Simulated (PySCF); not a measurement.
# HF/SBKJC (density fitting, core potential) run of CH5In (InH2Me)

Aim: the adiabatic singlet–triplet gap of CH5In (InH2Me) at HF/SBKJC (density fitting, core potential), from 2 runs. 

Program for the calculation: PySCF 2.14.0.

6 further runs of the same task are left out: 4 for a known fault of the program, 2 set aside as unsound or not needed.

## Step 1: The structure to begin with

CH5In: 7 atoms, total charge 0, spin state singlet. SMILES: `[H][In]([H])[CH3]`. All atoms were displaced at random from a relaxed shape. The run starts from this shape.

Bond lengths: In1–C4 2.165 Å, In1–H2 1.720 Å, In1–H3 1.706 Å, C4–H5 1.124 Å, C4–H6 1.093 Å, C4–H7 1.038 Å. Angles: In1–C4–H5 118.3°, In1–C4–H6 112.5°, In1–C4–H7 123.1°, H2–In1–C4 122.4°, H3–In1–C4 125.1°, H5–C4–H6 102.6°, H5–C4–H7 100.8°, H6–C4–H7 95.6°, H2–In1–H3 112.3°.

## Step 2: A structure relaxation at HF/SBKJC (density fitting, core potential)

Input file job.py:

```python
from pyscf import gto, scf
from pyscf.geomopt.geometric_solver import kernel as optimise

mol = gto.M(
    atom='''
In       0.599751       1.019912      -0.013235
H        2.311818       1.121091       0.117339
H       -0.142636       2.556452      -0.013067
C       -0.452759      -0.871756      -0.024506
H       -0.677591      -1.349940      -1.016258
H       -1.440712      -0.803477       0.437198
H       -0.141218      -1.697410       0.522581
''',
    charge=0,
    verbose=3,
    max_memory=1860,
    ecp={'In': 'sbkjc', 'C': 'sbkjc'},
    basis='sbkjc',
)

calc0 = scf.RHF(mol)
calc0 = calc0.density_fit()
converged, mol_eq = optimise(calc0, maxsteps=50, convergence_set='NWCHEM_LOOSE')
print('converged:', converged)
print(mol_eq.tostring())

calc0.reset(mol_eq)
mol = mol_eq
calc0.kernel()
e_tot = calc0.e_tot
print('E(%s) = %.9f' % ('HF', e_tot))
calc0.analyze()
```

On the command line:

```sh
$ OMP_NUM_THREADS=1 python job.py
```

Standard output:

```text
convergence_set           NWCHEM_LOOSE
maxiter                   50
----------------------------------------------------------
Custom engine selected.
Bonds will be generated from interatomic distances less than 1.20 times sum of covalent radii
21 internal coordinates being used (instead of 21 Cartesians)
Internal coordinate system (atoms numbered from 1):
Distance 1-2
Distance 1-3
Distance 1-4
Distance 4-5
Distance 4-6
Distance 4-7
Angle 2-1-4
Angle 3-1-4
Angle 1-4-5
Angle 1-4-6
Angle 1-4-7
Angle 5-4-6
Angle 5-4-7
Angle 6-4-7
Out-of-Plane 1-2-3-4
Dihedral 2-1-4-5
Dihedral 2-1-4-6
Dihedral 2-1-4-7
Dihedral 3-1-4-5
Dihedral 3-1-4-6
Dihedral 3-1-4-7
Translation-X 1-7
Translation-Y 1-7
Translation-Z 1-7
Rotation-A 1-7
Rotation-B 1-7
Rotation-C 1-7
> ===== Optimization Info: ====
> Job type: Energy minimization
> Maximum number of optimization cycles: 50
> Initial / maximum trust radius (Angstrom): 0.100 / 0.300
> Convergence Criteria:
> Will converge when all 5 criteria are reached:
>  |Delta-E| < 1.00e-06
>  RMS-Grad  < 3.00e-03
>  Max-Grad  < 4.50e-03
>  RMS-Disp  < 3.60e-03
>  Max-Disp  < 5.40e-03
> === End Optimization Info ===

Geometry optimization cycle 1
Cartesian coordinates (Angstrom)
 Atom        New coordinates             dX        dY        dZ
  In   0.599751   1.019912  -0.013235    0.000000  0.000000  0.000000
   H   2.311818   1.121091   0.117339   -0.000000  0.000000  0.000000
   H  -0.142636   2.556452  -0.013067    0.000000  0.000000  0.000000
   C  -0.452759  -0.871756  -0.024506    0.000000  0.000000  0.000000
   H  -0.677591  -1.349940  -1.016258    0.000000  0.000000  0.000000
   H  -1.440712  -0.803477   0.437198    0.000000  0.000000  0.000000
   H  -0.141218  -1.697410   0.522581    0.000000  0.000000  0.000000

WARN: Mole.unit (angstrom) is changed to Bohr

WARN: Even tempered Gaussians are generated as DF auxbasis for  C H In

converged SCF energy = -196.56215769727
--------------- DFRHF_Scanner gradients ---------------
         x                y                z
0 In    -0.0031673961     0.0104497511    -0.0025744659
1 H    -0.0103684956     0.0025380575     0.0004179135
2 H     0.0101255140    -0.0088880253     0.0015644048
3 C     0.0434149092     0.0030041484     0.0296678188
4 H    -0.0079226608    -0.0186126092    -0.0067946090
5 H     0.0096798673    -0.0184373180     0.0041775708
6 H    -0.0417617381     0.0299459956    -0.0264586330
----------------------------------------------
cycle 1: E = -196.562157697  dE = -196.562  norm(grad) = 0.0862863
Step    0 : Gradient = 3.261e-02/5.780e-02 (rms/max) Energy = -196.5621576973
Hessian Eigenvalues: 2.30000e-02 2.63139e-02 5.00000e-02 ... 3.11880e-01 3.45082e-01 4.15421e-01

Geometry optimization cycle 2
Cartesian coordinates (Angstrom)
 Atom        New coordinates             dX        dY        dZ
  In   0.602063   1.005427   0.002082    0.002312 -0.014485  0.015317
   H   2.361112   0.986832   0.108532    0.049294 -0.134259 -0.008807
   H  -0.280951   2.524232  -0.028524   -0.138315 -0.032220 -0.015457
   C  -0.473766  -0.863982  -0.014831   -0.021007  0.007774  0.009675
   H  -0.648161  -1.262738  -1.024547    0.029430  0.087202 -0.008289
   H  -1.482585  -0.727691   0.412988   -0.041873  0.075786 -0.024210
   H  -0.021059  -1.687207   0.554352    0.120159  0.010203  0.031771

WARN: Even tempered Gaussians are generated as DF auxbasis for  C H In

converged SCF energy = -196.574443750527
--------------- DFRHF_Scanner gradients ---------------
         x                y                z
0 In    -0.0065785670    -0.0036228897    -0.0016979834
1 H     0.0019896965    -0.0015272273     0.0007118971
2 H    -0.0011726862     0.0009419598     0.0006342526
3 C     0.0197014371     0.0170823492    -0.0027799120
4 H    -0.0037956431    -0.0043078318     0.0001272133
5 H    -0.0054505038    -0.0022016692     0.0018286851
6 H    -0.0046937337    -0.0063646910     0.0011758474
----------------------------------------------
cycle 2: E = -196.574443751  dE = -0.0122861  norm(grad) = 0.0298535
Step    1 : Displace = 1.029e-01/1.433e-01 (rms/max) Trust = 1.000e-01 (=) Grad = 1.128e-02/2.622e-02 (rms/max) E (change) = -196.5744437505 (-1.229e-02) Quality = 0.938
Hessian Eigenvalues: 2.29996e-02 2.63320e-02 5.00000e-02 ... 3.10468e-01 3.48741e-01 4.48834e-01

Geometry optimization cycle 3
Cartesian coordinates (Angstrom)
 Atom        New coordinates             dX        dY        dZ
  In   0.605581   0.999067   0.018636    0.003519 -0.006360  0.016554
   H   2.356911   1.010957   0.100116   -0.004201  0.024126 -0.008416
   H  -0.247971   2.528781  -0.037863    0.032981  0.004549 -0.009339
   C  -0.512091  -0.888195  -0.007802   -0.038325 -0.024213  0.007028
   H  -0.638532  -1.249917  -1.032106    0.009629  0.012821 -0.007559
   H  -1.513660  -0.748344   0.414943   -0.031075 -0.020652  0.001954
   H   0.006415  -1.677478   0.554129    0.027474  0.009729 -0.000223

WARN: Even tempered Gaussians are generated as DF auxbasis for  C H In

converged SCF energy = -196.575788690082
--------------- DFRHF_Scanner gradients ---------------
         x                y                z
0 In     0.0003584883     0.0014826227    -0.0000912230
1 H    -0.0000478244     0.0001975220     0.0000905525
2 H     0.0002009018    -0.0002293343     0.0001228054
3 C     0.0008541687     0.0029875604    -0.0032244735
4 H    -0.0006026498    -0.0008014043     0.0013268650
5 H    -0.0028037272     0.0005864715     0.0002411569
6 H     0.0020406426    -0.0042234379     0.0015343168
----------------------------------------------
cycle 3: E = -196.57578869  dE = -0.00134494  norm(grad) = 0.00761115
Step    2 : Displace = 3.130e-02/4.599e-02 (rms/max) Trust = 1.414e-01 (+) Grad = 2.877e-03/4.935e-03 (rms/max) E (change) = -196.5757886901 (-1.345e-03) Quality = 1.062
Hessian Eigenvalues: 2.29968e-02 2.60422e-02 5.00000e-02 ... 3.11813e-01 3.44116e-01 4.40100e-01

Geometry optimization cycle 4
Cartesian coordinates (Angstrom)
 Atom        New coordinates             dX        dY        dZ
  In   0.601877   0.993498   0.022228   -0.003704 -0.005570  0.003592
   H   2.353550   0.997456   0.097967   -0.003360 -0.013501 -0.002149
   H  -0.252988   2.524276  -0.040994   -0.005017 -0.004506 -0.003131
   C  -0.515258  -0.886800  -0.006276   -0.003168  0.001395  0.001526
   H  -0.630212  -1.238682  -1.036561    0.008321  0.011235 -0.004455
   H  -1.511426  -0.752275   0.418411    0.002234 -0.003931  0.003469
   H   0.011109  -1.662601   0.555277    0.004695  0.014877  0.001149

WARN: Even tempered Gaussians are generated as DF auxbasis for  C H In

converged SCF energy = -196.575871823164
--------------- DFRHF_Scanner gradients ---------------
         x                y                z
0 In     0.0000889668    -0.0006328285     0.0001619993
1 H    -0.0000291854     0.0000265203    -0.0000039593
2 H    -0.0002325941    -0.0000606193    -0.0000105009
3 C    -0.0009509169     0.0006456959    -0.0001800946
4 H     0.0001371818    -0.0001074855    -0.0002165992
5 H     0.0003182172     0.0004193187    -0.0000352147
6 H     0.0006683305    -0.0002906017     0.0002843693
----------------------------------------------
cycle 4: E = -196.575871823  dE = -8.31331e-05  norm(grad) = 0.00167788
Step    3 : Displace = 1.081e-02/1.560e-02 (rms/max) Trust = 2.000e-01 (+) Grad = 6.342e-04/1.163e-03 (rms/max) E (change) = -196.5758718232 (-8.313e-05) Quality = 0.925
Hessian Eigenvalues: 2.29955e-02 2.59973e-02 5.00000e-02 ... 3.13242e-01 3.50436e-01 3.99880e-01

Geometry optimization cycle 5
Cartesian coordinates (Angstrom)
 Atom        New coordinates             dX        dY        dZ
  In   0.601126   0.995450   0.022166   -0.000751  0.001953 -0.000061
   H   2.353300   0.999004   0.097490   -0.000250  0.001548 -0.000476
   H  -0.249289   2.528802  -0.041407    0.003699  0.004527 -0.000413
   C  -0.515099  -0.887951  -0.005615    0.000159 -0.001151  0.000661
   H  -0.630206  -1.238896  -1.035941    0.000006 -0.000214  0.000620
   H  -1.512428  -0.757291   0.418201   -0.001002 -0.005017 -0.000210
   H   0.009248  -1.664247   0.555158   -0.001861 -0.001646 -0.000120

WARN: Even tempered Gaussians are generated as DF auxbasis for  C H In

converged SCF energy = -196.575879205356
--------------- DFRHF_Scanner gradients ---------------
         x                y                z
0 In     0.0001992686    -0.0001369854     0.0000467223
1 H     0.0000515363     0.0000743651     0.0000099286
2 H    -0.0001354783     0.0000650110     0.0000055802
3 C    -0.0002760333    -0.0000714643    -0.0000482106
4 H    -0.0000053965    -0.0000628001     0.0000425510
5 H     0.0001825079     0.0000697197    -0.0000273064
6 H    -0.0000164047     0.0000621541    -0.0000292651
----------------------------------------------
cycle 5: E = -196.575879205  dE = -7.38219e-06  norm(grad) = 0.000474201
Step    4 : Displace = 3.296e-03/5.855e-03 (rms/max) Trust = 2.828e-01 (+) Grad = 1.792e-04/2.892e-04 (rms/max) E (change) = -196.5758792054 (-7.382e-06) Quality = 1.160
Hessian Eigenvalues: 2.29908e-02 2.59215e-02 5.00000e-02 ... 3.17412e-01 3.44418e-01 4.21808e-01

Geometry optimization cycle 6
Cartesian coordinates (Angstrom)
 Atom        New coordinates             dX        dY        dZ
  In   0.599724   0.996262   0.022393   -0.001402  0.000811  0.000227
   H   2.351674   0.997574   0.097000   -0.001626 -0.001430 -0.000490
   H  -0.247354   2.530607  -0.041938    0.001935  0.001804 -0.000531
   C  -0.514961  -0.887899  -0.004967    0.000138  0.000051  0.000649
   H  -0.629078  -1.237713  -1.035811    0.001128  0.001183  0.000130
   H  -1.513203  -0.759772   0.418233   -0.000775 -0.002481  0.000032
   H   0.009850  -1.664186   0.555142    0.000602  0.000061 -0.000016

WARN: Even tempered Gaussians are generated as DF auxbasis for  C H In

converged SCF energy = -196.575880679756
--------------- DFRHF_Scanner gradients ---------------
         x                y                z
0 In     0.0001173525     0.0000000191    -0.0000096211
1 H    -0.0000450675     0.0000592825     0.0000054638
2 H    -0.0000087678    -0.0000338935     0.0000116624
3 C     0.0000806768    -0.0001227736    -0.0000248657
4 H    -0.0000107060    -0.0000054217     0.0000512203
5 H    -0.0000245130     0.0000159264     0.0000302897
6 H    -0.0001089751     0.0000868608    -0.0000641494
----------------------------------------------
cycle 6: E = -196.57588068  dE = -1.4744e-06  norm(grad) = 0.000266602
Step    5 : Displace = 1.895e-03/2.675e-03 (rms/max) Trust = 3.000e-01 (+) Grad = 1.008e-04/1.534e-04 (rms/max) E (change) = -196.5758806798 (-1.474e-06) Quality = 1.309
Hessian Eigenvalues: 2.28844e-02 2.47107e-02 4.99979e-02 ... 3.16360e-01 3.59225e-01 4.23044e-01

Geometry optimization cycle 7
Cartesian coordinates (Angstrom)
 Atom        New coordinates             dX        dY        dZ
  In   0.598502   0.997008   0.022762   -0.001223  0.000746  0.000369
   H   2.350719   0.995415   0.096662   -0.000956 -0.002159 -0.000338
   H  -0.246571   2.532363  -0.042439    0.000783  0.001756 -0.000502
   C  -0.515046  -0.887729  -0.004515   -0.000085  0.000171  0.000452
   H  -0.628132  -1.236836  -1.035809    0.000946  0.000877  0.000002
   H  -1.513700  -0.761633   0.418246   -0.000497 -0.001861  0.000013
   H   0.010882  -1.663716   0.555145    0.001032  0.000470  0.000003

WARN: Even tempered Gaussians are generated as DF auxbasis for  C H In

converged SCF energy = -196.575881182988
--------------- DFRHF_Scanner gradients ---------------
         x                y                z
0 In     0.0000276974     0.0000215647    -0.0000150754
1 H    -0.0000081124     0.0000157650    -0.0000006386
2 H     0.0000015814    -0.0000115198     0.0000013105
3 C     0.0000783691    -0.0000668486     0.0000352881
4 H    -0.0000021635     0.0000149333     0.0000000919
5 H    -0.0000283596    -0.0000095980     0.0000127765
6 H    -0.0000690124     0.0000357034    -0.0000337530
----------------------------------------------
cycle 7: E = -196.575881183  dE = -5.03232e-07  norm(grad) = 0.0001491
Step    6 : Displace = 1.635e-03/2.368e-03 (rms/max) Trust = 3.000e-01 (=) Grad = 5.635e-05/1.089e-04 (rms/max) E (change) = -196.5758811830 (-5.032e-07) Quality = 1.187
Hessian Eigenvalues: 2.28844e-02 2.47107e-02 4.99979e-02 ... 3.16360e-01 3.59225e-01 4.23044e-01
Converged! =D

converged: True
In          0.59850177        0.99700810        0.02276238
H           2.35071864        0.99541524        0.09666153
H          -0.24657105        2.53236260       -0.04243943
C          -0.51504570       -0.88772869       -0.00451478
H          -0.62813232       -1.23683589       -1.03580858
H          -1.51370046       -0.76163312        0.41824594
H           0.01088212       -1.66371623        0.55514493

WARN: Even tempered Gaussians are generated as DF auxbasis for  C H In

converged SCF energy = -196.575881182988
E(HF) = -196.575881183
**** MO energy ****
MO #1   energy= -5.3037781358582   occ= 2
MO #2   energy= -3.58345284567679  occ= 2
MO #3   energy= -3.57419666845806  occ= 2
MO #4   energy= -3.57299952866032  occ= 2
MO #5   energy= -1.02395125362737  occ= 2
MO #6   energy= -1.01510466775112  occ= 2
MO #7   energy= -1.01490627399355  occ= 2
MO #8   energy= -1.01360839526554  occ= 2
MO #9   energy= -1.0107537662759   occ= 2
MO #10  energy= -0.90883829012992  occ= 2
MO #11  energy= -0.535536875869007 occ= 2
MO #12  energy= -0.532872388226318 occ= 2
MO #13  energy= -0.530146192558111 occ= 2
MO #14  energy= -0.389910899374563 occ= 2
MO #15  energy= -0.36933283203754  occ= 2
MO #16  energy= 0.0566128628277616 occ= 0
MO #17  energy= 0.159143380177359  occ= 0
MO #18  energy= 0.20353159740975   occ= 0
MO #19  energy= 0.236874184398229  occ= 0
MO #20  energy= 0.334570515327725  occ= 0
MO #21  energy= 0.380806824438087  occ= 0
MO #22  energy= 0.385794970970113  occ= 0
MO #23  energy= 0.444315674013175  occ= 0
MO #24  energy= 0.486873591960955  occ= 0
MO #25  energy= 0.496896999215671  occ= 0
MO #26  energy= 0.519253911816907  occ= 0
MO #27  energy= 0.529886699961799  occ= 0
MO #28  energy= 0.541042263712787  occ= 0
MO #29  energy= 0.646408807386897  occ= 0
MO #30  energy= 0.729768555550786  occ= 0
MO #31  energy= 0.81050861195725   occ= 0
MO #32  energy= 0.869278131210788  occ= 0
MO #33  energy= 0.921791567013147  occ= 0
MO #34  energy= 1.03378110181803   occ= 0
MO #35  energy= 1.3393855548835    occ= 0
MO #36  energy= 1.42965855745443   occ= 0
MO #37  energy= 1.45881104053927   occ= 0
MO #38  energy= 1.47450017260763   occ= 0
MO #39  energy= 1.54790250270653   occ= 0
MO #40  energy= 2.29219524049435   occ= 0
MO #41  energy= 3.13809956645955   occ= 0
MO #42  energy= 3.19215609867825   occ= 0
MO #43  energy= 3.22896584223796   occ= 0
MO #44  energy= 3.31472351840433   occ= 0
MO #45  energy= 3.38508226027606   occ= 0
MO #46  energy= 3.76643031043864   occ= 0
MO #47  energy= 3.87394887168083   occ= 0
MO #48  energy= 4.03281495649064   occ= 0
MO #49  energy= 97.4548993286061   occ= 0
 ** Mulliken atomic charges  **
charge of    0In =      0.41727
charge of    1H =     -0.16810
charge of    2H =     -0.16815
charge of    3C =     -0.02809
charge of    4H =     -0.01708
charge of    5H =     -0.01799
charge of    6H =     -0.01785
Dipole moment(X, Y, Z, Debye): -0.18958, -0.32725, -0.01932
```

Run time: 5.4 s. Hardware: 1 thread of Arm Neoverse V2, shared host; peak memory 0.16 GiB.

Steps, from the record of the run:

```tsv
step	energy from the first frame kept (eV)	largest force (eV/Å)
0	0.0000	2.9722
1	-0.3343	1.3485
2	-0.3709	0.2538
3	-0.3732	0.0598
4	-0.3734	0.0149
5	-0.3734	0.0079
6	-0.3734	0.0056
```

After the run. Bond lengths: In1–C4 2.189 Å, In1–H2 1.754 Å, In1–H3 1.754 Å, C4–H5 1.095 Å, C4–H6 1.092 Å, C4–H7 1.092 Å. Angles: In1–C4–H5 109.8°, In1–C4–H6 111.2°, In1–C4–H7 111.1°, H2–In1–C4 120.5°, H3–In1–C4 120.5°, H5–C4–H6 107.9°, H5–C4–H7 107.8°, H6–C4–H7 108.9°, H2–In1–H3 118.9°.

(Part 1 of 2 ends here.)
